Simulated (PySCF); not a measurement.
# CH5BClN (SMILES NCBCl) at MP2/6-311G(d,p)

What is the vertical ionisation energy of CH5BClN at MP2/6-311G**? The job is set up through a Python script.

Program for the calculation: PySCF 2.14.0.

### 1 The molecule

CH5BClN: 9 atoms, total charge 0, spin state singlet. As SMILES, `NCBCl`. The coordinates come from a PBE0-D4/def2-TZVP relaxation. This is one conformer, not always the lowest.

Bond lengths: N1–C2 1.444 Å, C2–B3 1.549 Å, B3–Cl4 1.749 Å, N1–H5 1.011 Å, N1–H6 1.010 Å, C2–H7 1.112 Å, C2–H8 1.100 Å, B3–H9 1.193 Å. Some angles: N1–C2–B3 117.7°, C2–B3–Cl4 121.6°, N1–C2–H7 114.9°, N1–C2–H8 110.4°, B3–C2–H7 102.2°, B3–C2–H8 106.9°, C2–N1–H5 111.5°, C2–N1–H6 112.1°, C2–B3–H9 121.4°, Cl4–B3–H9 116.9°.

### 2 The energy at MP2/6-311G(d,p)

job.py

```python
from pyscf import gto, scf, mp

mol = gto.Mole()
mol.atom = [
    ('N', (-0.982500, 0.902000, 0.103600)),
    ('C', (0.104400, 0.053300, 0.532000)),
    ('B', (0.577300, -1.055600, -0.440200)),
    ('Cl', (0.054200, -1.097200, -2.108100)),
    ('H', (-0.910300, 1.129300, -0.878900)),
    ('H', (-1.020500, 1.764600, 0.627600)),
    ('H', (1.053500, 0.586400, 0.761400)),
    ('H', (-0.145900, -0.439400, 1.483000)),
    ('H', (1.358200, -1.889700, -0.097600)),
]
mol.verbose = 3
mol.basis = '6-311g**'
mol.max_memory = 1860
mol.build()

hf = scf.RHF(mol)
hf.conv_tol = 1e-10
hf.kernel()
if not hf.converged:
    hf = hf.newton().run(hf.mo_coeff, hf.mo_occ)

pt = mp.MP2(hf, frozen=8).run()
etot = pt.e_tot
print(f'total energy: {etot:.8f} hartree')
```

On the command line:

```bash
$ OMP_NUM_THREADS=1 python job.py
```

Output:

```text
converged SCF energy = -579.477931213412
E(RMP2) = -580.03606815428  E_corr = -0.558136940868848
E(SCS-RMP2) = -580.030450248044  E_corr = -0.55251903463243
total energy: -580.03606815 hartree
```

Wall time 3.9 s (1 thread of Arm Neoverse V1, shared host); peak memory 0.31 GiB.

### 3 The doublet cation

job.py

```python
from pyscf import gto, mp

system = gto.M(
    atom='''
N       -0.982500       0.902000       0.103600
C        0.104400       0.053300       0.532000
B        0.577300      -1.055600      -0.440200
Cl       0.054200      -1.097200      -2.108100
H       -0.910300       1.129300      -0.878900
H       -1.020500       1.764600       0.627600
H        1.053500       0.586400       0.761400
H       -0.145900      -0.439400       1.483000
H        1.358200      -1.889700      -0.097600
''',
    max_memory=1860,
    basis='6-311g**',
    charge=1,
    spin=1,
    verbose=4,
)

mf = system.UHF()
mf.conv_tol = 1e-10
mf.kernel()
if not mf.converged:
    mf = mf.newton().run(mf.mo_coeff, mf.mo_occ)

pt = mp.MP2(mf, frozen=8).run()
e_tot = pt.e_tot
print('E(%s) = %.9f' % ('MP2', e_tot))
```

On the command line:

```bash
$ OMP_NUM_THREADS=1 python job.py
```

Output:

```text
PySCF version 2.14.0

[INPUT] num. atoms = 9
[INPUT] num. electrons = 39
[INPUT] charge = 1
[INPUT] spin (= nelec alpha-beta = 2S) = 1
[INPUT] symmetry False subgroup None
[INPUT] Mole.unit = angstrom
[INPUT] Symbol           X                Y                Z      unit          X                Y                Z       unit  Magmom
[INPUT]  1 N     -0.982500000000   0.902000000000   0.103600000000 AA   -1.856655917385   1.704532964358   0.195775626505 Bohr   0.0
[INPUT]  2 C      0.104400000000   0.053300000000   0.532000000000 AA    0.197287407405   0.100722402439   1.005334298269 Bohr   0.0
[INPUT]  3 B      0.577300000000  -1.055600000000  -0.440200000000 AA    1.090938891711  -1.994794897091  -0.831857440034 Bohr   0.0
[INPUT]  4 Cl     0.054200000000  -1.097200000000  -2.108100000000 AA    0.102423155951  -2.073407503873  -3.983731643196 Bohr   0.0
[INPUT]  5 H     -0.910300000000   1.129300000000  -0.878900000000 AA   -1.720217691192   2.134067712471  -1.660880290880 Bohr   0.0
[INPUT]  6 H     -1.020500000000   1.764600000000   0.627600000000 AA   -1.928465510119   3.334610719408   1.185992115777 Bohr   0.0
[INPUT]  7 H      1.053500000000   0.586400000000   0.761400000000 AA    1.990826472229   1.108135399445   1.438837471244 Bohr   0.0
[INPUT]  8 H     -0.145900000000  -0.439400000000   1.483000000000 AA   -0.275711041574  -0.830345659134   2.802463842730 Bohr   0.0
[INPUT]  9 H      1.358200000000  -1.889700000000  -0.097600000000 AA    2.566626022384  -3.571015457591  -0.184437269758 Bohr   0.0

nuclear repulsion = 141.976577675675
number of shells = 56
number of NR pGTOs = 181
number of NR cGTOs = 110
basis = 6-311g**
ecp = {}

******** <class 'pyscf.scf.uhf.UHF'> ********
method = UHF
initial guess = minao
damping factor = 0
level_shift factor = 0
DIIS = <class 'pyscf.scf.diis.CDIIS'>
diis_start_cycle = 1
diis_space = 8
diis_damp = 0
SCF conv_tol = 1e-10
SCF conv_tol_grad = None
SCF max_cycles = 50
direct_scf = True
direct_scf_tol = 1e-13
number electrons alpha = 20  beta = 19
Set gradient conv threshold to 1e-05
init E= -579.975135008356
[... the frontier-level lines of each cycle are left out ...]

cycle= 1 E= -579.027903871261  delta_E= 0.947  |g|= 0.421  |ddm|=  1.5
cycle= 2 E= -579.144276719206  delta_E= -0.116  |g|= 0.193  |ddm|= 0.571
cycle= 3 E= -579.165824698863  delta_E= -0.0215  |g|= 0.0564  |ddm|= 0.172
cycle= 4 E= -579.170895427646  delta_E= -0.00507  |g|= 0.0235  |ddm|= 0.0835
cycle= 5 E= -579.172285204464  delta_E= -0.00139  |g|= 0.0123  |ddm|= 0.0377
cycle= 6 E= -579.17269996826  delta_E= -0.000415  |g|= 0.00473  |ddm|= 0.0271
cycle= 7 E= -579.172743632633  delta_E= -4.37e-05  |g|= 0.00215  |ddm|= 0.00839
cycle= 8 E= -579.172752737245  delta_E= -9.1e-06  |g|= 0.000937  |ddm|= 0.00404
cycle= 9 E= -579.172754757751  delta_E= -2.02e-06  |g|= 0.000374  |ddm|= 0.00178
cycle= 10 E= -579.172755076711  delta_E= -3.19e-07  |g|= 0.000154  |ddm|= 0.000675
cycle= 11 E= -579.172755130728  delta_E= -5.4e-08  |g|= 5.9e-05  |ddm|= 0.000296
cycle= 12 E= -579.172755138606  delta_E= -7.88e-09  |g|= 2.81e-05  |ddm|= 0.000106
cycle= 13 E= -579.172755140417  delta_E= -1.81e-09  |g|= 1.15e-05  |ddm|= 5.55e-05
cycle= 14 E= -579.172755140712  delta_E= -2.95e-10  |g|= 4.01e-06  |ddm|= 2.28e-05
cycle= 15 E= -579.172755140747  delta_E= -3.49e-11  |g|= 1.57e-06  |ddm|= 7.22e-06
Extra cycle  E= -579.172755140746  delta_E= 9.09e-13  |g|= 9.2e-07  |ddm|= 1.75e-06
converged SCF energy = -579.172755140746  <S^2> = 0.76120298  2S+1 = 2.0111718

******** <class 'pyscf.mp.ump2.UMP2'> ********
nocc = (np.int64(12), np.int64(11)), nmo = (102, 102)
frozen orbitals 8
E(UMP2) = -579.686730729956  E_corr = -0.513975589210462
E(SCS-UMP2) = -579.682701082785  E_corr = -0.509945942039208
E_corr(same-spin) = -0.123259344246169
E_corr(oppo-spin) = -0.390716244964293
E(MP2) = -579.686730730
```

Wall time 7.2 s (1 thread of Arm Neoverse V1, shared host); peak memory 0.33 GiB.

### 4 Summary of results

At MP2/6-311G**, 8 core orbitals frozen:

```
                                                                  quantity          value
                                             singlet CH5BClN: total energy  -580.03607 Eh
                     singlet CH5BClN: dipole moment (Hartree–Fock density)         2.19 D
                      singlet CH5BClN: HOMO energy (Hartree–Fock orbitals)      -10.66 eV
                      singlet CH5BClN: LUMO energy (Hartree–Fock orbitals)        2.63 eV
                    singlet CH5BClN: HOMO–LUMO gap (Hartree–Fock orbitals)       13.29 eV
              singlet CH5BClN: correlation energy (8 core orbitals frozen)     -558.1 mEh
                                              doublet cation: total energy  -579.68673 Eh
doublet cation: HOMO energy (Hartree–Fock orbitals) (highest over α and β)      -16.78 eV
 doublet cation: LUMO energy (Hartree–Fock orbitals) (lowest over α and β)       -6.17 eV
               doublet cation: correlation energy (8 core orbitals frozen)     -514.0 mEh
                         doublet cation: ⟨S²⟩ of the reference determinant          0.761
                        vertical ionisation energy (to the doublet cation)       9.506 eV
```

The vertical ionisation energy comes to 9.51 eV (219 kcal/mol). Mulliken charges (singlet CH5BClN) of the mean-field density run from -0.51 on N1 to +0.27 on B3.
